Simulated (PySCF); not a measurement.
# One shape, several levels: SiHBr (SMILES [SiH]Br)

We compute a comparison of 6 runs (PBE0/STO-3G, UMP2/STO-3G, CCSDT(Q)/STO-3G, CISD/STO-3G, CCSD(T)/STO-3G, FCI/STO-3G) of SiHBr. Input form: a Python script.

The results are computed with PySCF 2.14.0.

4 further runs of the same task are left out: 4 set aside as unsound or not needed.

### Step 1. The structure to begin with

The species is SiHBr (3 atoms), meant as a singlet with charge 0. As SMILES, `[SiH]Br`. The Si1–H3 distance was set to 1.833 Å, away from the relaxed value.

Bond lengths: Si1–Br2 2.245 Å. A long bond or contact: Si1–H3 1.833 Å.

### Step 2. The energy at PBE0/STO-3G (run 1)

geometry.xyz

```xyz
3

Si    -0.604219     0.823956    -0.255598
Br     1.361381     0.703556     0.821902
H     -0.727100    -0.988300    -0.498600
```

calc.py

```python
from pyscf import gto, dft

system = gto.M(
    atom='geometry.xyz',
    charge=0,
    verbose=3,
    basis='sto-3g',
    max_memory=1860,
)

mf = dft.RKS(system)
mf.xc = 'pbe0'
mf.conv_tol = 1e-10
mf.grids.level = 5
mf.kernel()
if not mf.converged:
    mf = mf.newton().run(mf.mo_coeff, mf.mo_occ)

e_tot = mf.e_tot
print('E = %.10f Eh' % e_tot)
```

The run is started by

```
$ OMP_NUM_THREADS=1 python calc.py
```

Log:

```text
converged SCF energy = -2832.33906289752
E = -2832.3390628975 Eh
```

Run time: 2.8 s. Hardware: 1 thread of Arm Neoverse V1, shared host; peak memory 0.21 GiB.

### Step 3. A single-point energy at UMP2/STO-3G (run 2)

calc.py

```python
from pyscf import gto, scf, mp

mol = gto.M(
    atom='Si -0.604219 0.823956 -0.255598; Br 1.361381 0.703556 0.821902; H -0.727100 -0.988300 -0.498600',
    max_memory=1860,
    basis='sto-3g',
    verbose=4,
    spin=0,
)

calc0 = scf.UHF(mol)
calc0.conv_tol = 1e-10
calc0.kernel()
if not calc0.converged:
    calc0 = calc0.newton().run(calc0.mo_coeff, calc0.mo_occ)
for _ in range(3):
    mo, _, stable, _ = calc0.stability(return_status=True)
    if stable:
        break
    calc0.kernel(calc0.make_rdm1(mo, calc0.mo_occ))

pt = mp.MP2(calc0, frozen=14).run()
e_tot = pt.e_tot
print('E(%s) = %.9f' % ('MP2', e_tot))
```

The run is started by

```
$ OMP_NUM_THREADS=1 python calc.py
```

Log:

```text
PySCF version 2.14.0

[... 95 lines left out ...]
converged SCF energy = -2830.78912871243  <S^2> = 4.2277293e-13  2S+1 = 1
[... 3 lines left out ...]
******** <class 'pyscf.mp.ump2.UMP2'> ********
nocc = (np.int64(11), np.int64(11)), nmo = (14, 14)
frozen orbitals 14
E(UMP2) = -2830.83345068058  E_corr = -0.0443219681478294
E(SCS-UMP2) = -2830.83955770534  E_corr = -0.0504289929130709
E_corr(same-spin) = -0.00318157945883581
E_corr(oppo-spin) = -0.0411403886889936
E(MP2) = -2830.833450681
```

Run time: 0.91 s. Hardware: 1 thread of Arm Neoverse V1, shared host; peak memory 0.12 GiB.

### Step 4. The energy at CCSDT(Q)/STO-3G (run 3)

run.py

```python
from pyscf import gto, cc

system = gto.Mole()
system.atom = '''
Si    -1.141808     1.557051    -0.483010
Br     2.572637     1.329528     1.553170
H     -1.374020    -1.867616    -0.942217
'''
system.basis = 'sto-3g'
system.max_memory = 1860
system.unit = 'bohr'
system.verbose = 3
system.build()

myscf = system.RHF()
myscf.conv_tol = 1e-10
myscf.kernel()
if not myscf.converged:
    myscf = myscf.newton().run(myscf.mo_coeff, myscf.mo_occ)

mycc = cc.CCSDT(myscf, frozen=14)
mycc.kernel()
e_bracket, e_q = mycc.ccsdt_q()
etot = mycc.e_tot + e_q
print(f'total energy: {etot:.8f} hartree')
```

The run is started by

```
$ OMP_NUM_THREADS=1 python run.py
```

Log:

```text
converged SCF energy = -2830.78912876719
_make_eris_incore_RCCSDT

WARN: A large `blksize` is being used, which may cause large memory consumption
      for storing contraction intermediates. If memory is sufficient, consider using
      `pyscf.cc.rccsdt_highm.RCCSDT` instead.

RCCSDT converged
E(RCCSDT) = -2830.857414852232   E_corr = -0.06828608504589684
E_corr(same-spin) = -0.00398803985700725
E_corr(oppo-spin) = -0.0642980451888896
_make_eris_incore_RCCSDT
total energy: -2830.85746344 hartree
```

It took 4.8 s on 1 thread of Arm Neoverse V1, shared host; peak memory 0.12 GiB.

Runs 4 to 5 aren't shown in full; the table further down has their settings and results.

### Step 5. A single-point energy at FCI/STO-3G (run 6)

job.py

```python
from pyscf import gto, mcscf
from pyscf import fci

mol = gto.M(
    atom='''
Si  -0.604219   0.823956  -0.255598
Br   1.361381   0.703556   0.821902
H   -0.727100  -0.988300  -0.498600
''',
    basis='sto-3g',
    max_memory=1860,
    verbose=3,
)

myscf = mol.RHF()
myscf.conv_tol = 1e-10
myscf.kernel()
if not myscf.converged:
    myscf = myscf.newton().run(myscf.mo_coeff, myscf.mo_occ)

cas = mcscf.CASCI(myscf, myscf.mo_coeff.shape[-1] - 14, (mol.nelec[0] - 14, mol.nelec[1] - 14))  # full CI above the frozen core
cas.fcisolver = fci.direct_spin0.FCI(mol)  # even spin states alone
cas.kernel()
print('<S^2> = %.4f' % cas.fcisolver.spin_square(cas.ci, cas.ncas, cas.nelecas)[0])
etot = cas.e_tot
print('Final energy', etot)
```

The run is started by

```
$ OMP_NUM_THREADS=1 python job.py
```

Log:

```text
converged SCF energy = -2830.78912871243
CASCI E = -2830.85743862603  E(CI) = -174.422238785828  S^2 = 0.0000000
<S^2> = 0.0000
Final energy -2830.857438626031
```

Wall time 3.6 s (1 thread of Arm Neoverse V1, shared host); peak memory 0.15 GiB.

### Step 6. The series

```
run            level  integration grid  frozen core orbitals   energy (Eh)  dipole moment (D) of the reference  HOMO energy (eV)  LUMO energy (eV)  wall time
  1      PBE0/STO-3G                 5                     –  -2832.339063                                1.71             -3.82              0.68      2.8 s
  2      UMP2/STO-3G                 –                    14  -2830.833451                                2.45             -6.49              4.82     0.91 s
  3  CCSDT(Q)/STO-3G                 –                    14  -2830.857463                                2.45             -6.49              4.82      4.8 s
  4      CISD/STO-3G                 –                    14  -2830.853389                                2.45             -6.49              4.82     0.77 s
  5   CCSD(T)/STO-3G                 –                    14  -2830.857100                                2.45             -6.49              4.82     0.95 s
  6       FCI/STO-3G                 –                    14  -2830.857439                                2.45             -6.49              4.82      3.6 s
```

### Step 7. Summary of results

| quantity | value |
| --- | --- |
| run 6: total energy | -2830.85744 Eh |
| run 6: dipole moment (Hartree–Fock density) | 2.45 D |
| run 6: HOMO energy (Hartree–Fock orbitals) | -6.49 eV |
| run 6: LUMO energy (Hartree–Fock orbitals) | 4.82 eV |
| run 6: HOMO–LUMO gap (Hartree–Fock orbitals) | 11.30 eV |
| run 6: correlation energy (14 core orbitals frozen) | -68.3 mEh |

What this shows: Against full CI in this basis: UMP2 +24.0 mEh; CCSDT(Q) -0.0 mEh; CISD +4.1 mEh; CCSD(T) +0.3 mEh. In runs 1, 2, 3, 4, 5, 6 the basis is minimal, so the values are rough. All runs together took 14 s, the longest 4.8 s.
